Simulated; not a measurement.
# AlGaH (quartet): inputs that go wrong at distance Al1–Ga2 = 1.892 Å

2 inputs are run for AlGaH (quartet) as typed; the log has to tell whether the result can be used and what must change.

Program: an electronic-structure code, Gaussian basis. Level of theory: the settings change from run to run. These are calculated values, not measurements.

16 further runs of the same task are left out: 14 that didn't finish, 2 set aside as unsound or not needed.

## (1) What is computed

The geometry derives from a PBE0/def2-TZVP stationary point (not a proven minimum). One bond is set to the value named and the two fragments are kept rigid. No spin-orbit coupling is included. 

3 atoms, charge 0, spin multiplicity 4.

Atoms are counted from 1 here; the program's logs count them from 0.

Bond lengths: Al1–Ga2 1.892 Å, Ga2–H3 1.559 Å. Angles: Al1–Ga2–H3 180.0°.

## (2) Input 1

in.yaml reads:

```yaml
crystal:
  periodic: [false, false, false]
  atoms:
    - {symbol: Al, position_ang: [0.000000, 0.000000, 1.780900]}
    - {symbol: Ga, position_ang: [0.000000, 0.000000, -0.111100]}
    - {symbol: H, position_ang: [0.000000, 0.000000, -1.669800]}
basis:
  gaussian: {orbitals: 6-31G, fitting: {mean_field: def2-universal-jkfit}}
correlation: {method: sc_nevpt2, electrons: outside_noble_gas, active_space: {window: {electrons: 5, orbitals: 5}}}
magnetization: {spin_polarized: true, initial_magnetization: 3}
```

The run is started by

```console
$ dft run in.yaml --threads 1 --pin off --events-out ev --progress --plain --max-ram 2393MiB
```

What it wrote:

```text
Error: invalid value for `correlation.active_space`: it starts from restricted Hartree–Fock orbitals; set hamiltonian.xc: hf without magnetization.spin_polarized
```

It took 0.03 s on 1 thread of Arm Neoverse V2, shared host.

Diagnosis: The run was refused. An active space is asked on unrestricted orbitals. Cure: drop spin_polarized: true.

## (3) Input 2

in.yaml reads:

```yaml
crystal:
  periodic: [false, false, false]
  atoms:
    - {symbol: Al, position_ang: [0.000000, 0.000000, 1.780900]}
    - {symbol: Ga, position_ang: [0.000000, 0.000000, -0.111100]}
    - {symbol: H, position_ang: [0.000000, 0.000000, -1.669800]}
basis:
  gaussian: {orbitals: 6-31G}
correlation: {method: fic_mrcisd_q, electrons: outside_noble_gas, active_space: {window: {electrons: 5, orbitals: 5}}}
accuracy: high
magnetization: {spin_polarized: true, initial_magnetization: 3}
```

The command is unchanged.

What it wrote:

```text
Error: invalid value for `correlation.active_space`: it starts from restricted Hartree–Fock orbitals; set hamiltonian.xc: hf without magnetization.spin_polarized
```

Run time: 0.03 s. Hardware: 1 thread of Arm Neoverse V2, shared host.

**Diagnosis.** The run was refused. An active space is asked on unrestricted orbitals. Cure: drop spin_polarized: true.

## (4) Summary

```tsv
input	level	ended	cause	time
1	NEVPT2(5,5)/6-31G	refused	an active space is asked on unrestricted orbitals	0.03 s
2	MRCISD+Q(5,5)/6-31G	refused	an active space is asked on unrestricted orbitals	0.03 s
```

2 refused.
